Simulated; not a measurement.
# AlGe (quartet): trial inputs and their diagnosis at distance Ge1–Al2 = 3.420 Å

1 input is run for AlGe (quartet) as typed; the log has to tell whether the result can be used and what must change.

Computed with an electronic-structure code, Gaussian basis. Level: the settings change from run to run.

15 further runs of the same task are left out: 13 that didn't finish, 2 set aside as unsound or not needed.

## Step 1: What is computed

The geometry derives from a PBE0/def2-TZVP stationary point (not a proven minimum). One bond is set to the value named and the two fragments are kept rigid. No spin-orbit coupling is included. The filled d shell of Ge may be among the frozen orbitals whatever the setting's name suggests; the logs give the count.

2 atoms, charge 0, spin multiplicity 4.

Atoms are counted from 1 here; the program's logs count them from 0.

No contacts short enough for the rule that draws bonds.

Coordinates:

```xyz
2
charge 0, multiplicity 4
Ge    0.0000    0.0000    0.0000
Al    0.0000    0.0000    3.4200
```

## Step 2: Try 1

in.yaml reads:

```yaml
crystal:
  periodic: [false, false, false]
  atoms:
    - {symbol: Ge, position_ang: [0.000000, 0.000000, 0.000000]}
    - {symbol: Al, position_ang: [0.000000, 0.000000, 3.420000]}
basis:
  gaussian: {orbitals: cc-pVDZ}
magnetization: {spin_polarized: false, initial_magnetization: 3}
correlation: {method: fic_mrcisd_q, electrons: outside_noble_gas, active_space: {window: {electrons: 5, orbitals: 5}, states: [{multiplicity: 4, weights: []}]}}
scf: {lower_state_search: full}
```

On the command line:

```bash
$ dft run in.yaml --threads 1 --pin off --events-out ev --progress --plain --max-ram 2393MiB
```

Standard output:

```text
Error: set 0 has no weights, but each of its states needs one positive weight
```

It took 0.03 s on 1 thread of Arm Neoverse V1, shared host.

What is wrong: The run was refused. The list of states asked for (weights, spin or count) can't be met. Cure: mend what the message names.

## Step 3: How the runs ended

```csv
try,level,ended,cause,time
1,"MRCISD+Q(5,5)/cc-pVDZ",refused,"the list of states asked for (weights, spin or count) can't be met",0.03 s
```

1 refused.
